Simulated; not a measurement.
# Ga2SbN: phonon spectrum, part 3 of 4

The task, for Ga2SbN: find the equilibrium cell, relax to small forces and stress and compute the phonon dispersion and the harmonic thermodynamics.

DFT PBE, scalar-relativistic, plane waves, PAW. Earlier steps stand in the parts before. This is a trial structure built by rule; it need not be a known or stable form of this composition.

### 6 A stricter relaxation, with the smearing for a metal

The response runs start from a cell at rest, found with their own mesh and filling of the bands.

File input.yaml:

```yaml
crystal:
  lattice:
    - [3.708953343, 0.0, 0.0]
    - [-1.8544766715, 3.2120478165, 0.0]
    - [0.0, 0.0, 6.6707059718]
  atoms:
    - { symbol: Ga, position: [0.3333333333, 0.6666666667, 0.0798873032] }
    - { symbol: Ga, position: [0.6666666667, 0.3333333333, 0.4387481395] }
    - { symbol: Sb, position: [0.6666666667, 0.3333333333, 0.8585633664] }
    - { symbol: "N", position: [0.3333333333, 0.6666666667, 0.3728011911] }
basis:
  ecutwfc: 420
kpoints:
  mp_grid: { grid: [12, 12, 6] }
hamiltonian:
  xc: pbe
scf:
  occupations: { method: fermi_dirac, width: 0.15 }
output:
  forces: true
  stress: true
  eigenvalues: true
relax:
  adjacent_minimum: "off"
  f_tol: 0.001
  max_steps: 60
  cell: { stress_tol: 0.01 }
```

Run with:

```console
dft run input.yaml --threads 4 --pin off --max-ram 12288MiB --backend cpu --events-out ev --progress --plain --runs-dir out
```

What it wrote:

```text
Warning: RAYON_NUM_THREADS=4 ignored (pool sized by the plan → 4); use --threads N
band count auto-derived: 29 (N_el = 46.0; filled up to band 23; 28 by the electrons, moments and atoms)
Engine: dft, x86_64-unknown-linux-gnu
Pseudopotentials: kind: paw
Pseudopotential: Ga, paw, valence charge 13, recommended cutoff 420 eV (normal), Ga.paw
Pseudopotential: Sb, paw, valence charge 15, recommended cutoff 420 eV (normal), Sb.paw
Pseudopotential: N, paw, valence charge 5, recommended cutoff 420 eV (normal), N.paw
Functional definition: PBE
  parameter kappa = 0.804
  parameter beta = 0.06672455060314922
  exchange = pbe_x(kappa = kappa, mu = beta*pi^2/3)
  correlation = pbe_c(beta = beta)
Crystal: 4 atoms, lattice volume = 79.470 Å³
Basis set: ecut = 420 eV, 1547 PW (Γ), exchange–correlation on 50×50×90 points (8 copies of the dense FFT grid, shifted against one another)
Bands: 29, of which v1, the nominal top of the filled ones, is band 23 counted from 1 (22 counted from 0)
Symmetry: 6 space group operations
Space group: P3m1 (ITA 156), of the structure as read, at distance tolerance 4.3e-5 Å
k-points: 100 of 864 (time reversal used)
Non-local potential: Ga, projectors of the file, l = 0: 2, l = 1: 2, l = 2: 3, l = 3: 1
Non-local potential: Sb, projectors of the file, l = 0: 2, l = 1: 2, l = 2: 2, l = 3: 2
Non-local potential: N, projectors of the file, l = 0: 2, l = 1: 2, l = 2: 1
PAW form: soft (Blöchl's): semilocal exchange-correlation on the pseudo side does not see the compensation charge
PAW one-centre angular grid: Ga, 590 points (default); XC on 64 Gauss nodes
PAW one-centre angular grid: Sb, 590 points (default); XC on 64 Gauss nodes
PAW one-centre angular grid: N, 110 points (default); XC on 64 Gauss nodes
Initial density: superposition of atomic densities (neutral atoms: chi_scale 0, normalization atom), corrected by the library's trained network
Initial wavefunctions: pseudopotential atomic-orbital guess
Functional: x = pbe(κ = 0.804, μ = 0.2195149727645171), c = pbe(β = 0.06672455060314922)
SCF iter   1: F=—  HF=-14433.745846 eV  |F-HF|=—  |Δ(HF+E_count)|=         —  Δρ=2.92e-3  dr2=1.15e-2  ethr=1.77e-3  ⟨swp⟩=5.9  Hψ=13369  notcnv=0
preconditioner: auto → LDOS  [metal: Δε(μ)=0.012 eV  Ē_g=14.754 eV  σ=0.150 eV  W_gap=0.02  n_scr=22 (ndim 8)  ℏωp=25.0 eV  f_vac=0.024  D(μ)=1.31/eV (n_scr^D=2)  β→1.0]
SCF iter   2: F=—  HF=-14433.744769 eV  |F-HF|=—  |Δ(HF+E_count)|=   1.08e-3  Δρ=1.46e-3  dr2=2.77e-3  ethr=2.50e-5  ⟨swp⟩=2.2  Hψ=5995  notcnv=0
SCF iter   3: F=—  HF=-14433.744176 eV  |F-HF|=—  |Δ(HF+E_count)|=   5.93e-4  Δρ=4.36e-4  dr2=3.44e-4  ethr=6.03e-6  ⟨swp⟩=2.0  Hψ=5223  notcnv=0
SCF iter   4: F=—  HF=-14433.744108 eV  |F-HF|=—  |Δ(HF+E_count)|=   6.73e-5  Δρ=1.62e-4  dr2=1.77e-5  ethr=7.47e-7  ⟨swp⟩=2.0  Hψ=5215  notcnv=0
SCF iter   5: F=—  HF=-14433.744092 eV  |F-HF|=—  |Δ(HF+E_count)|=   1.65e-5  Δρ=3.57e-5  dr2=1.53e-6  ethr=3.86e-8  ⟨swp⟩=2.0  Hψ=5201  notcnv=0
SCF iter   6: F=—  HF=-14433.744092 eV  |F-HF|=—  |Δ(HF+E_count)|=   2.14e-7  Δρ=1.57e-5  dr2=1.46e-7  ethr=3.33e-9  ⟨swp⟩=2.0  Hψ=4731  notcnv=0
SCF iter   7: F=-14433.744092 eV  HF=-14433.744092 eV  |F-HF|=6.84e-9  |Δ(HF+E_count)|=   1.88e-8  Δρ=4.04e-6  dr2=1.37e-8  ethr=2.17e-10  ⟨swp⟩=5.6  Hψ=12163  notcnv=0
SCF 1 converged in 7 iterations: F = -14433.744092 eV  dr2 = 1.37e-8
relax step   1: F+E_penalty+E_count = -14433.74409167 eV  Δ(F+E_penalty+E_count) = +0.000e0 eV  max|allowed force component| = 8.931e-2 eV/Å  Δτ_max = 0.0000 Å  P = +0.116 GPa  Ω = 79.470 Å³  (7 SCF iters, dr2 threshold 1.00e-7 eV, accepted)
Crystal: 4 atoms, lattice volume = 79.598 Å³
Initial density: handed on by an earlier stage of this run
Initial wavefunctions: those handed on with the density
iter 1 solved again at ethr=1.53e-6 eV; its pass at ethr=3.10e-3 eV (dr2=7.04e-4 eV) is discarded
SCF iter   1: F=—  HF=-14433.745380 eV  |F-HF|=—  |Δ(HF+E_count)|=         —  Δρ=8.02e-4  dr2=7.09e-4  ethr=1.53e-6  ⟨swp⟩=2.0  Hψ=14339  notcnv=0
preconditioner: auto → LDOS  [metal: Δε(μ)=0.011 eV  Ē_g=14.723 eV  σ=0.150 eV  W_gap=0.02  n_scr=22 (ndim 8)  ℏωp=25.0 eV  f_vac=0.027  D(μ)=1.35/eV (n_scr^D=2)  β→1.0]
SCF iter   2: F=—  HF=-14433.745297 eV  |F-HF|=—  |Δ(HF+E_count)|=   8.24e-5  Δρ=2.52e-4  dr2=5.10e-5  ethr=1.53e-6  ⟨swp⟩=2.0  Hψ=4139  notcnv=0
SCF iter   3: F=—  HF=-14433.745278 eV  |F-HF|=—  |Δ(HF+E_count)|=   1.97e-5  Δρ=1.59e-4  dr2=2.24e-5  ethr=1.11e-7  ⟨swp⟩=2.0  Hψ=5235  notcnv=0
SCF iter   4: F=—  HF=-14433.745268 eV  |F-HF|=—  |Δ(HF+E_count)|=   9.91e-6  Δρ=5.57e-5  dr2=4.37e-6  ethr=4.88e-8  ⟨swp⟩=2.0  Hψ=5040  notcnv=0
SCF iter   5: F=-14433.745266 eV  HF=-14433.745267 eV  |F-HF|=2.27e-7  |Δ(HF+E_count)|=   1.17e-6  Δρ=1.57e-5  dr2=2.02e-7  ethr=8.70e-10  ⟨swp⟩=3.4  Hψ=11682  notcnv=0
SCF 2 converged in 5 iterations: F = -14433.745266 eV  dr2 = 2.02e-7
relax step   2: F+E_penalty+E_count = -14433.74526631 eV  Δ(F+E_penalty+E_count) = -1.175e-3 eV  max|allowed force component| = 1.834e-2 eV/Å  Δτ_max = 0.0077 Å  P = -0.116 GPa  Ω = 79.598 Å³  energy of the carried Pulay correction = -1.264e-4 eV  (5 SCF iters, dr2 threshold 4.00e-7 eV, accepted)
Crystal: 4 atoms, lattice volume = 79.270 Å³
iter 1 solved again at ethr=1.45e-6 eV; its pass at ethr=3.10e-3 eV (dr2=6.69e-4 eV) is discarded
SCF iter   1: F=—  HF=-14433.746279 eV  |F-HF|=—  |Δ(HF+E_count)|=         —  Δρ=1.05e-3  dr2=7.30e-4  ethr=1.45e-6  ⟨swp⟩=2.0  Hψ=14436  notcnv=0
preconditioner: auto → LDOS  [metal: Δε(μ)=0.017 eV  Ē_g=14.736 eV  σ=0.150 eV  W_gap=0.03  n_scr=22 (ndim 8)  ℏωp=25.0 eV  f_vac=0.024  D(μ)=1.40/eV (n_scr^D=2)  β→1.0]
SCF iter   2: F=—  HF=-14433.746186 eV  |F-HF|=—  |Δ(HF+E_count)|=   9.34e-5  Δρ=2.34e-4  dr2=3.40e-5  ethr=1.45e-6  ⟨swp⟩=2.0  Hψ=4695  notcnv=0
SCF iter   3: F=—  HF=-14433.746178 eV  |F-HF|=—  |Δ(HF+E_count)|=   7.27e-6  Δρ=1.38e-4  dr2=1.10e-5  ethr=7.39e-8  ⟨swp⟩=2.0  Hψ=4726  notcnv=0
SCF iter   4: F=—  HF=-14433.746169 eV  |F-HF|=—  |Δ(HF+E_count)|=   9.46e-6  Δρ=2.51e-5  dr2=6.34e-7  ethr=2.38e-8  ⟨swp⟩=2.0  Hψ=4690  notcnv=0
SCF iter   5: F=-14433.746169 eV  HF=-14433.746169 eV  |F-HF|=1.29e-9  |Δ(HF+E_count)|=   1.77e-8  Δρ=6.44e-6  dr2=3.25e-8  ethr=2.65e-10  ⟨swp⟩=6.0  Hψ=12617  notcnv=0
SCF 3 converged in 5 iterations: F = -14433.746169 eV  dr2 = 3.25e-8
relax step   3: F+E_penalty+E_count = -14433.74616887 eV  Δ(F+E_penalty+E_count) = -9.026e-4 eV  max|allowed force component| = 2.851e-2 eV/Å  Δτ_max = 0.0085 Å  P = +0.096 GPa  Ω = 79.270 Å³  energy of the carried Pulay correction = +1.995e-4 eV  (5 SCF iters, dr2 threshold 1.22e-7 eV, accepted)
Crystal: 4 atoms, lattice volume = 79.330 Å³
iter 1 solved again at ethr=1.17e-7 eV; its pass at ethr=3.10e-3 eV (dr2=5.40e-5 eV) is discarded
SCF iter   1: F=—  HF=-14433.746194 eV  |F-HF|=—  |Δ(HF+E_count)|=         —  Δρ=2.73e-4  dr2=5.85e-5  ethr=1.17e-7  ⟨swp⟩=2.0  Hψ=13915  notcnv=0
preconditioner: auto → LDOS  [metal: Δε(μ)=0.018 eV  Ē_g=14.728 eV  σ=0.150 eV  W_gap=0.03  n_scr=22 (ndim 8)  ℏωp=25.0 eV  f_vac=0.024  D(μ)=1.40/eV (n_scr^D=2)  β→1.0]
SCF iter   2: F=—  HF=-14433.746174 eV  |F-HF|=—  |Δ(HF+E_count)|=   2.02e-5  Δρ=9.26e-5  dr2=1.03e-5  ethr=1.17e-7  ⟨swp⟩=2.0  Hψ=4723  notcnv=0
SCF iter   3: F=—  HF=-14433.746171 eV  |F-HF|=—  |Δ(HF+E_count)|=   2.21e-6  Δρ=2.41e-5  dr2=8.38e-7  ethr=2.24e-8  ⟨swp⟩=2.0  Hψ=5222  notcnv=0
SCF iter   4: F=-14433.746171 eV  HF=-14433.746171 eV  |F-HF|=3.88e-8  |Δ(HF+E_count)|=   2.19e-7  Δρ=6.49e-6  dr2=3.84e-8  ethr=1.55e-10  ⟨swp⟩=3.5  Hψ=13130  notcnv=0
SCF 4 converged in 4 iterations: F = -14433.746171 eV  dr2 = 3.84e-8
relax step   4: F+E_penalty+E_count = -14433.74617114 eV  Δ(F+E_penalty+E_count) = -2.263e-6 eV  max|allowed force component| = 7.559e-3 eV/Å  Δτ_max = 0.0021 Å  P = -0.009 GPa  Ω = 79.330 Å³  energy of the carried Pulay correction = +1.397e-4 eV  (4 SCF iters, dr2 threshold 7.15e-8 eV, accepted)
Crystal: 4 atoms, lattice volume = 79.338 Å³
iter 1 solved again at ethr=1.12e-8 eV; its pass at ethr=3.10e-3 eV (dr2=5.14e-6 eV) is discarded
SCF iter   1: F=—  HF=-14433.746180 eV  |F-HF|=—  |Δ(HF+E_count)|=         —  Δρ=9.13e-5  dr2=5.48e-6  ethr=1.12e-8  ⟨swp⟩=2.0  Hψ=13915  notcnv=0
SCF iter   2: F=—  HF=-14433.746170 eV  |F-HF|=—  |Δ(HF+E_count)|=   1.07e-5  Δρ=3.56e-5  dr2=1.83e-6  ethr=1.12e-8  ⟨swp⟩=2.0  Hψ=4767  notcnv=0
SCF iter   3: F=—  HF=-14433.746168 eV  |F-HF|=—  |Δ(HF+E_count)|=   1.36e-6  Δρ=8.23e-6  dr2=7.64e-8  ethr=3.98e-9  ⟨swp⟩=2.0  Hψ=4986  notcnv=0
SCF iter   4: F=—  HF=-14433.746168 eV  |F-HF|=—  |Δ(HF+E_count)|=   2.35e-8  Δρ=2.73e-6  dr2=5.96e-9  ethr=1.66e-10  ⟨swp⟩=2.0  Hψ=5211  notcnv=0
SCF iter   5: F=-14433.746168 eV  HF=-14433.746168 eV  |F-HF|=1.18e-10  |Δ(HF+E_count)|=   2.77e-9  Δρ=7.35e-7  dr2=3.25e-10  ethr=7.76e-12  ⟨swp⟩=4.8  Hψ=9876  notcnv=0
SCF 5 converged in 5 iterations: F = -14433.746168 eV  dr2 = 3.25e-10
relax step   5: F+E_penalty+E_count = -14433.74616823 eV  Δ(F+E_penalty+E_count) = +2.911e-6 eV  max|allowed force component| = 5.999e-4 eV/Å  Δτ_max = 0.0010 Å  P = -0.004 GPa  Ω = 79.338 Å³  energy of the carried Pulay correction = +1.313e-4 eV  (5 SCF iters, dr2 threshold 3.57e-9 eV, accepted)
Basis set: ecut = 420 eV, 1547 PW (Γ), exchange–correlation on 50×50×96 points (8 copies of the dense FFT grid, shifted against one another)
Initial wavefunctions: pseudopotential atomic-orbital guess (no wavefunctions were taken with the density)
iter 1 solved again at ethr=2.69e-7 eV; its pass at ethr=3.10e-3 eV (dr2=1.24e-4 eV) is discarded
SCF iter   1: F=—  HF=-14433.745803 eV  |F-HF|=—  |Δ(HF+E_count)|=         —  Δρ=1.57e-4  dr2=4.94e-7  ethr=2.69e-7  ⟨swp⟩=2.1  Hψ=19493  notcnv=0
SCF iter   2: F=—  HF=-14433.746112 eV  |F-HF|=—  |Δ(HF+E_count)|=   3.09e-4  Δρ=5.05e-6  dr2=2.59e-8  ethr=1.07e-9  ⟨swp⟩=2.5  Hψ=5248  notcnv=0
SCF iter   3: F=—  HF=-14433.746112 eV  |F-HF|=—  |Δ(HF+E_count)|=   2.19e-9  Δρ=4.04e-6  dr2=7.84e-9  ethr=5.64e-11  ⟨swp⟩=2.0  Hψ=5021  notcnv=0
SCF iter   4: F=—  HF=-14433.746112 eV  |F-HF|=—  |Δ(HF+E_count)|=   6.94e-9  Δρ=5.40e-7  dr2=2.30e-10  ethr=1.70e-11  ⟨swp⟩=2.0  Hψ=4711  notcnv=0
SCF iter   5: F=—  HF=-14433.746112 eV  |F-HF|=—  |Δ(HF+E_count)|=  5.82e-11  Δρ=1.90e-7  dr2=4.72e-11  ethr=1.00e-12  ⟨swp⟩=2.2  Hψ=5012  notcnv=0
SCF iter   6: F=—  HF=-14433.746112 eV  |F-HF|=—  |Δ(HF+E_count)|=  1.82e-11  Δρ=8.12e-8  dr2=4.60e-12  ethr=1.00e-12  ⟨swp⟩=1.0  Hψ=2900  notcnv=0
SCF iter   7: F=-14433.746112 eV  HF=-14433.746112 eV  |F-HF|=3.64e-12  |Δ(HF+E_count)|=  3.64e-12  Δρ=2.78e-8  dr2=6.38e-13  ethr=1.00e-12  ⟨swp⟩=5.8  Hψ=12264  notcnv=0
SCF 6 converged in 7 iterations: F = -14433.746112 eV  dr2 = 6.38e-13
relax step   6: F+E_penalty+E_count = -14433.74611170 eV  Δ(F+E_penalty+E_count) = +5.653e-5 eV  max|allowed force component| = 5.240e-4 eV/Å  Δτ_max = 0.0000 Å  P = -0.004 GPa  Ω = 79.338 Å³  stress off target by 1.21e-2 GPa  SCF on the basis re-selected at this cell (its energy is not comparable with the rows above)  (7 SCF iters)
basis re-selected at this cell: Δ(F+E_penalty+E_count) = +5.653e-5 eV, ΔP = +0.000 GPa vs the last step (what re-selecting the basis moved, of the pressure what is left beyond the Pulay correction that the steps carried, after the strain that the cell walked since its last selection, with what the two solves' SCF thresholds leave and, on support functions, any second-order correction that the steps lacked; it is no measure of the basis error at this ecutwfc). The dense FFT grid was sized anew with the basis: this SCF ran on 25×25×48 points, the steps before it on 25×25×45, so part of this shift can come from that change (see relax.cell in the input reference). This SCF's stress stands 1.21e-2 GPa from its target on what of the cell is left free (relax.cell.stress_tol is 1.00e-2 GPa) and its largest allowed force component is 5.24e-4 eV/Å (relax.f_tol is 1.00e-3 eV/Å): not within both, so this SCF does not close the relaxation
Crystal: 4 atoms, lattice volume = 79.328 Å³
iter 1 solved again at ethr=3.35e-9 eV; its pass at ethr=3.10e-3 eV (dr2=1.54e-6 eV) is discarded
SCF iter   1: F=—  HF=-14433.746123 eV  |F-HF|=—  |Δ(HF+E_count)|=         —  Δρ=5.13e-5  dr2=1.64e-6  ethr=3.35e-9  ⟨swp⟩=3.0  Hψ=14447  notcnv=0
preconditioner: auto → LDOS  [metal: Δε(μ)=0.018 eV  Ē_g=14.728 eV  σ=0.150 eV  W_gap=0.03  n_scr=22 (ndim 8)  ℏωp=25.0 eV  f_vac=0.024  D(μ)=1.41/eV (n_scr^D=2)  β→1.0]
SCF iter   2: F=—  HF=-14433.746125 eV  |F-HF|=—  |Δ(HF+E_count)|=   1.72e-6  Δρ=1.35e-5  dr2=1.48e-7  ethr=3.35e-9  ⟨swp⟩=2.0  Hψ=4708  notcnv=0
SCF iter   3: F=—  HF=-14433.746125 eV  |F-HF|=—  |Δ(HF+E_count)|=   1.27e-8  Δρ=8.01e-6  dr2=5.72e-8  ethr=3.21e-10  ⟨swp⟩=2.0  Hψ=5229  notcnv=0
SCF iter   4: F=—  HF=-14433.746125 eV  |F-HF|=—  |Δ(HF+E_count)|=   2.76e-8  Δρ=2.43e-6  dr2=9.27e-9  ethr=1.24e-10  ⟨swp⟩=2.0  Hψ=4814  notcnv=0
SCF iter   5: F=—  HF=-14433.746125 eV  |F-HF|=—  |Δ(HF+E_count)|=   2.01e-9  Δρ=7.94e-7  dr2=3.95e-10  ethr=2.01e-11  ⟨swp⟩=2.3  Hψ=5066  notcnv=0
SCF iter   6: F=-14433.746125 eV  HF=-14433.746125 eV  |F-HF|=1.82e-12  |Δ(HF+E_count)|=  1.27e-10  Δρ=1.90e-7  dr2=2.99e-11  ethr=1.00e-12  ⟨swp⟩=4.8  Hψ=10101  notcnv=0
SCF 7 converged in 6 iterations: F = -14433.746125 eV  dr2 = 2.99e-11
relax step   7: F+E_penalty+E_count = -14433.74612471 eV  Δ(F+E_penalty+E_count) = -1.301e-5 eV  max|allowed force component| = 4.167e-4 eV/Å  Δτ_max = 0.0003 Å  P = -0.001 GPa  Ω = 79.328 Å³  energy of the carried Pulay correction = +1.047e-5 eV  (6 SCF iters, dr2 threshold 3.66e-10 eV, accepted)
iter 1 solved again at ethr=2.63e-7 eV; its pass at ethr=3.10e-3 eV (dr2=1.21e-4 eV) is discarded
SCF iter   1: F=—  HF=-14433.746113 eV  |F-HF|=—  |Δ(HF+E_count)|=         —  Δρ=3.37e-6  dr2=9.42e-9  ethr=2.63e-7  ⟨swp⟩=2.1  Hψ=19488  notcnv=0
eigensolver tolerance schedule: the retry pair's looser diagonalisation over-reported the residual by 12851.25 of it (diagonalisation noise at an unbounded share of the residual, at the tolerance the schedule requests for it); recorded, not acted on — ethr = c·dr2/N_el stays at c = 1.0e-1
SCF iter   2: F=—  HF=-14433.746116 eV  |F-HF|=—  |Δ(HF+E_count)|=   2.95e-6  Δρ=3.07e-6  dr2=1.25e-8  ethr=2.05e-11  ⟨swp⟩=4.2  Hψ=7435  notcnv=0
SCF iter   3: F=—  HF=-14433.746116 eV  |F-HF|=—  |Δ(HF+E_count)|=   3.14e-9  Δρ=1.35e-6  dr2=2.39e-9  ethr=2.05e-11  ⟨swp⟩=2.9  Hψ=5214  notcnv=0
SCF iter   4: F=—  HF=-14433.746116 eV  |F-HF|=—  |Δ(HF+E_count)|=  3.29e-10  Δρ=9.82e-7  dr2=1.21e-9  ethr=5.21e-12  ⟨swp⟩=1.0  Hψ=2900  notcnv=0
SCF iter   5: F=—  HF=-14433.746116 eV  |F-HF|=—  |Δ(HF+E_count)|=  3.13e-10  Δρ=3.03e-7  dr2=1.39e-10  ethr=2.62e-12  ⟨swp⟩=2.9  Hψ=4595  notcnv=0
SCF iter   6: F=—  HF=-14433.746116 eV  |F-HF|=—  |Δ(HF+E_count)|=  4.00e-11  Δρ=4.55e-8  dr2=2.03e-12  ethr=1.00e-12  ⟨swp⟩=2.1  Hψ=3398  notcnv=0
SCF iter   7: F=-14433.746116 eV  HF=-14433.746116 eV  |F-HF|=0.00e0  |Δ(HF+E_count)|=  3.64e-12  Δρ=2.25e-8  dr2=5.26e-13  ethr=1.00e-12  ⟨swp⟩=5.4  Hψ=12130  notcnv=0
SCF 8 converged in 7 iterations: F = -14433.746116 eV  dr2 = 5.26e-13
relax step   8: F+E_penalty+E_count = -14433.74611586 eV  Δ(F+E_penalty+E_count) = +8.843e-6 eV  max|allowed force component| = 4.119e-4 eV/Å  Δτ_max = 0.0000 Å  P = -0.001 GPa  Ω = 79.328 Å³  stress off target by 1.70e-3 GPa  SCF on the basis re-selected at this cell (its energy is not comparable with the rows above)  (7 SCF iters)
basis re-selected at this cell: Δ(F+E_penalty+E_count) = +8.843e-6 eV, ΔP = -0.000 GPa vs the last step (what re-selecting the basis moved, of the pressure what is left beyond the Pulay correction that the steps carried, after the strain that the cell walked since its last selection, with what the two solves' SCF thresholds leave and, on support functions, any second-order correction that the steps lacked; it is no measure of the basis error at this ecutwfc). This SCF's stress stands 1.70e-3 GPa from its target on what of the cell is left free (relax.cell.stress_tol is 1.00e-2 GPa) and its largest allowed force component is 4.12e-4 eV/Å (relax.f_tol is 1.00e-3 eV/Å): within both
SCF converged after 7 iterations
Free energy (F): -14433.746116 eV
Harris-Foulkes:  -14433.746116 eV  (|F-HF|=0.00e0)
Internal energy: -14433.642694 eV  (E = F + TS)
E sigma→0 (E₀):  -14433.694405 eV
Entropy (-TS):   -0.103422 eV (-25.856 meV/atom)
Fermi energy:    9.253570 eV
--- Per-component energies (eV) ---
  E_band       = -273.319768
  E_kinetic    = 563.692583
  E_local      = -5838.633815  (includes V_loc(G=0)·N_el)
  E_nonlocal   = 1260.021911
  E_hartree    = 2683.707407
  E_xc         = -334.713948
  E_vxc        = -285.996929  (∫ρ·V_xc dr)
  E_paw        = -8682.144368  (= ΣΔE_a)
  E_vpaw       = -1339.818161  (= ΣTr[D̂ρ^β])
  E_aug_tail   = -0.000159  (compensation charges beyond the density's cutoff)
  E_ewald      = -4085.572305
  E_smearing   = -0.103422  (= −TS)
  E_closure    = -0.000000  (closes the sum)
  Σ components = -14433.746116   (vs F -14433.746116, Δ=0.00e0)
--- Forces (eV/Å), atoms counted from 1 ---
  atom   1  Ga     0.00000000    -0.00000000     0.00028634
  atom   2  Ga     0.00000000     0.00000000    -0.00014844
  atom   3  Sb     0.00000000     0.00000000    -0.00041191
  atom   4  N      0.00000000     0.00000000     0.00027393
  max |Σ_I F_I| component: 7.70e-8 eV/Å
--- Stress (GPa, compression-positive) ---
       -0.001701      -0.000000      -0.000000
       -0.000000      -0.001701       0.000000
       -0.000000       0.000000      -0.000616
  P = ⅓ Tr σ = -0.0013 GPa (-0.013 kbar)
--- Band table (eV; the first three rows and the last of 100) ---
  k-point 0: bands = ["-19.8186", "-19.8186", "-19.8043", "-19.7911", "-19.7911", "-7.1176", "-6.3326", "-6.3326", "-6.3012", "-6.2788", "-6.2788", "-6.1025", "-6.1025", "-6.0031", "-6.0031", "-5.4152", "-2.5050", "1.6130", "6.2490", "6.2490", "6.5842", "6.9647", "10.7986", "10.7986", "11.9924", "13.9129", "13.9129", "14.4665", "14.6696"]
  k-point 1: bands = ["-19.8186", "-19.8186", "-19.8043", "-19.7911", "-19.7911", "-7.1162", "-6.3325", "-6.3325", "-6.2967", "-6.2790", "-6.2790", "-6.1023", "-6.1023", "-6.0032", "-6.0032", "-5.4088", "-2.5843", "1.8777", "5.7501", "6.2531", "6.2531", "7.6069", "10.7781", "10.7781", "11.8595", "13.9775", "13.9775", "14.0141", "15.3148"]
  k-point 2: bands = ["-19.8186", "-19.8186", "-19.8043", "-19.7911", "-19.7911", "-7.1132", "-6.3324", "-6.3324", "-6.2878", "-6.2793", "-6.2793", "-6.1019", "-6.1019", "-6.0035", "-6.0035", "-5.3951", "-2.7317", "2.5770", "4.6565", "6.2613", "6.2613", "8.1447", "10.7377", "10.7377", "11.5724", "13.9343", "14.1557", "14.1557", "14.9795"]
  k-point 99: bands = ["-19.8168", "-19.8128", "-19.7880", "-19.7875", "-19.7868", "-7.0472", "-6.3610", "-6.3342", "-6.2980", "-6.2344", "-6.1427", "-6.1173", "-6.0768", "-6.0418", "-6.0309", "-4.5316", "0.2716", "1.8663", "2.5225", "3.9866", "5.3324", "5.7049", "7.3267", "10.1827", "10.4571", "11.4032", "12.5466", "13.9846", "16.1449"]
--- Relaxed structure (6 steps of the walk, 6 accepted, 2 SCFs on fresh bases) ---
  F+E_penalty+E_count = -14433.74611586 eV   max|allowed force component| = 4.119e-4 eV/Å   (the final SCF, on the basis selected at the relaxed cell)
  cell:  # Å, volume = 79.3277 Å³
    - [3.687641513700171, 4.4305624717455215e-33, 5.531863775420714e-19]
    - [-1.8438207568500855, 3.193591230914449, -2.765931887710306e-19]
    - [9.949285771271897e-19, 1.6833561520326533e-32, 6.735920737976566]
  atoms:
    - { symbol: Ga, position: [0.3333333333333332, 0.6666666666666665, 0.08223108158008571] }
    - { symbol: Ga, position: [0.6666666666666665, 0.33333333333333326, 0.4386767514460802] }
    - { symbol: Sb, position: [0.6666666666666665, 0.33333333333333326, 0.8566734485663916] }
    - { symbol: N, position: [0.3333333333333332, 0.6666666666666665, 0.372418718607442] }
```

Wall time 22 s (4 threads of Intel Xeon 6975P-C (Granite Rapids), shared host); peak memory 0.6 GiB.

The steps of the relaxation:

| step | E - E(step 1) (eV/cell) | largest force component (eV/Å) | pressure (GPa) | volume (Å³) |
| --- | --- | --- | --- | --- |
| 1 | 0.0000 | 0.0893 | 0.12 | 79.47 |
| 2 | -0.0012 | 0.0183 | -0.12 | 79.60 |
| 3 | -0.0021 | 0.0285 | 0.10 | 79.27 |
| 4 | -0.0021 | 0.0076 | -0.01 | 79.33 |
| 5 | -0.0021 | 0.0006 | 0.00 | 79.34 |
| 6 | -0.0020 | 0.0005 | 0.00 | 79.34 |
| 7 | -0.0020 | 0.0004 | 0.00 | 79.33 |
| 8 | -0.0020 | 0.0004 | 0.00 | 79.33 |

Step 1 is the start. Steps 6, 8 each repeat the geometry before them on a plane-wave basis chosen anew, so the energy can jump there without any move.

|  | before | after | change |
| --- | --- | --- | --- |
| a (Å) | 3.709 | 3.688 | -0.6 % |
| b (Å) | 3.709 | 3.688 | -0.6 % |
| c (Å) | 6.671 | 6.736 | +1.0 % |
| volume (Å³/atom) | 19.87 | 19.83 | -0.2 % |
| shortest distance (Å) | 1.954 | 1.955 | 0.0 % |
| space group (0.01 Å) | P3m1 | P3m1 | same |

The run keeps the 6 symmetry operations of the start, so it could not have lowered the symmetry.

(Part 3 of 4 ends here.)
